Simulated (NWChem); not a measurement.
# Lowest excitation of ethylene glycol (C$_{2}$H$_{6}$O$_{2}$)

```xyz
10

O      1.3394    -0.5140     0.0168
C      0.6212     0.6720    -0.2370
C     -0.8180     0.2591    -0.4526
O     -1.3084    -0.4350     0.6556
H      2.2021    -0.2896     0.3758
H      0.6709     1.3635     0.6262
H      1.0037     1.2079    -1.1282
H     -1.4438     1.1528    -0.6069
H     -0.8765    -0.3479    -1.3802
H     -0.6229    -1.0811     0.8715
```
Charge 0, spin multiplicity 1.

The numbers come from NWChem runs, not from measurements. All single points use one geometry, from PBE0/def2-SVP, a minimum by its harmonic frequencies. It is one conformer; others weren't searched.

Basis set: def2-SVP.

The correlated methods keep 4 core orbitals frozen. B3LYP has NWChem's definition, with VWN1-RPA local correlation. Coupled-cluster values serve here as a point of comparison, not as the truth.

Order these methods by the lowest vertical singlet excitation energy they give, lowest first: CIS, TD-PBE, TDA-BHandHLYP, TD-B3LYP, EOM-CCSD.

TD-PBE (6.25 eV), TD-B3LYP (7.24 eV), EOM-CCSD (8.08 eV), TDA-BHandHLYP (8.19 eV), CIS (9.31 eV)
